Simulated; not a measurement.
# GeH2Cl2 (SMILES [Cl][GeH2][Cl]): HF/3-21G

Aim: the vertical singlet–triplet gap of GeH2Cl2 at HF/3-21G, from 2 runs. 

The results are computed with an electronic-structure code.

38 further runs of the same task are left out: 2 that didn't finish, 36 set aside as unsound or not needed. Runs told in other sessions of the task aren't counted.

### Step 1. The structure to begin with

The species is GeH2Cl2 (5 atoms), meant as a singlet with charge 0. As SMILES, `[Cl][GeH2][Cl]`. The shape is that of a PBE0-D4/def2-TZVP optimisation.

Bond lengths: Cl1–Ge2 2.140 Å, Ge2–Cl3 2.140 Å, Ge2–H4 1.528 Å, Ge2–H5 1.528 Å. Angles: Cl1–Ge2–Cl3 108.2°, Cl1–Ge2–H4 108.2°, Cl1–Ge2–H5 108.2°, Cl3–Ge2–H4 108.2°, Cl3–Ge2–H5 108.2°, H4–Ge2–H5 115.8°.

### Step 2. The energy at HF/3-21G

Input file input.yaml:

```yaml
crystal:
  periodic: [false, false, false]
  atoms:
    - {symbol: Cl, position_ang: [-1.771500, -0.157700, 0.977200]}
    - {symbol: Ge, position_ang: [0.027400, 0.080300, -0.156400]}
    - {symbol: Cl, position_ang: [1.579400, -1.030200, 0.811000]}
    - {symbol: H, position_ang: [-0.198900, -0.525000, -1.541400]}
    - {symbol: H, position_ang: [0.413600, 1.558900, -0.131900]}
basis:
  gaussian:
    orbitals: 3-21G-spherical.json
hamiltonian:
  xc: hf
accuracy: high
output:
  orbitals: {seedname: orbitals}
```

The basis set 3-21G is read from a file made from the Basis Set Exchange's data (not shown).

Run with:

```bash
$ dft run input.yaml --threads 1 --pin off --max-ram 3480MiB --events-out events.jsonl --progress --plain --runs-dir runs
```

Log:

```text
Warning: RAYON_NUM_THREADS=1 ignored (pool sized by the plan → 1); use --threads N
Functional definition: HF
  name "HF"
  exchange = exact_x
  correlation = 0
997 factors; integrals over basis functions are off by at most 4.4e-9 eV
mean field evaluation 1: about -81120.5677 eV, gradient 1.6e1 eV
mean field evaluation 2: about -81120.5805 eV, gradient 1.6e1 eV
mean field evaluation 4: about -81121.6877 eV, gradient 9.7e-1 eV
mean field evaluation 8: about -81121.6934 eV, gradient 2.2e-5 eV
mean field -81121.69343589 eV, -2981.1672475102 hartree, gradient 2.2e-8 eV, S^2 0.000000; 0 other end points of the search recorded, 0 dependent functions left out
reference -81121.69343589 eV, -2981.1672475102 hartree; 34, 34 occupied and 18, 18 virtual orbitals, 997 factors
Total energy: -81121.69343589 eV, -2981.1672475102 hartree
```

It took 0.74 s on 1 thread of Arm Neoverse V1, shared host; peak memory 0.12 GiB.

### Step 3. The triplet at the same level

Input file in.yaml:

```yaml
basis:
  gaussian: {orbitals: 3-21G-spherical.json}
crystal:
  periodic: [false, false, false]
  atoms:
    - {symbol: Cl, position_ang: [-1.771500, -0.157700, 0.977200]}
    - {symbol: Ge, position_ang: [0.027400, 0.080300, -0.156400]}
    - {symbol: Cl, position_ang: [1.579400, -1.030200, 0.811000]}
    - {symbol: H, position_ang: [-0.198900, -0.525000, -1.541400]}
    - {symbol: H, position_ang: [0.413600, 1.558900, -0.131900]}
accuracy: high
hamiltonian: {xc: hf}
output: {orbitals: {seedname: orbitals}}
magnetization: {spin_polarized: true, initial_magnetization: 2}
```

The basis set 3-21G is read from a file made from the Basis Set Exchange's data (not shown).

Run with:

```bash
$ dft run in.yaml --threads 1 --pin off --max-ram 3480MiB --events-out events.jsonl --progress --plain --runs-dir runs
```

Log:

```text
Warning: RAYON_NUM_THREADS=1 ignored (pool sized by the plan → 1); use --threads N
Functional definition: HF
  name "HF"
  exchange = exact_x
  correlation = 0
997 factors; integrals over basis functions are off by at most 4.4e-9 eV
mean field evaluation 1: about -81112.4280 eV, gradient 1.1e1 eV
mean field evaluation 2: about -81112.4485 eV, gradient 1.1e1 eV
mean field evaluation 4: about -81113.6381 eV, gradient 1.4e0 eV
mean field evaluation 8: about -81113.7256 eV, gradient 2.2e-1 eV
mean field evaluation 16: about -81113.2869 eV, gradient 9.4e0 eV
mean field evaluation 32: about -81114.6286 eV, gradient 9.6e-2 eV
mean field evaluation 64: about -81114.4557 eV, gradient 9.3e-1 eV
mean field evaluation 96: about -81113.5249 eV, gradient 7.6e-2 eV
mean field evaluation 128: about -81114.0672 eV, gradient 1.3e0 eV
mean field evaluation 160: about -81114.6691 eV, gradient 4.5e-4 eV
mean field evaluation 192: about -81112.6066 eV, gradient 3.9e0 eV
mean field evaluation 224: about -81114.5168 eV, gradient 5.5e-1 eV
mean field evaluation 256: about -81113.2488 eV, gradient 1.0e0 eV
mean field evaluation 288: about -81114.6287 eV, gradient 9.6e-2 eV
mean field evaluation 320: about -81114.4549 eV, gradient 9.3e-1 eV
mean field evaluation 352: about -81113.5250 eV, gradient 7.8e-2 eV
mean field evaluation 384: about -81114.0672 eV, gradient 1.3e0 eV
mean field evaluation 416: about -81111.4800 eV, gradient 7.4e0 eV
mean field evaluation 448: about -81113.5182 eV, gradient 2.1e0 eV
mean field evaluation 480: about -81112.4262 eV, gradient 1.1e1 eV
mean field evaluation 512: about -81113.7315 eV, gradient 4.3e-1 eV
mean field -81114.66914609 eV, -2980.9091096215 hartree, gradient 3.0e-8 eV, S^2 2.004379; 8 other end points of the search recorded, 0 dependent functions left out
reference -81114.66914609 eV, -2980.9091096215 hartree; 35, 33 occupied and 17, 19 virtual orbitals, 997 factors
Total energy: -81114.66914609 eV, -2980.9091096215 hartree
```

It took 12 s on 1 thread of Arm Neoverse V1, shared host; peak memory 0.18 GiB.

### Step 4. Summary of results

Level: HF/3-21G.

| quantity | value |
| --- | --- |
| singlet: total energy | -2981.16725 Eh |
| singlet: HOMO energy | -12.54 eV |
| singlet: LUMO energy | 2.62 eV |
| singlet: HOMO–LUMO gap | 15.17 eV |
| triplet: total energy | -2980.90911 Eh |
| triplet: HOMO energy (highest over α and β) | -4.92 eV |
| triplet: LUMO energy (lowest over α and β) | -3.49 eV |
| triplet: ⟨S²⟩ | 2.004 |
| vertical energy of the triplet above the singlet | 7.024 eV |

What this shows: At this shape the triplet lies 7.02 eV (678 kJ/mol) above the singlet.
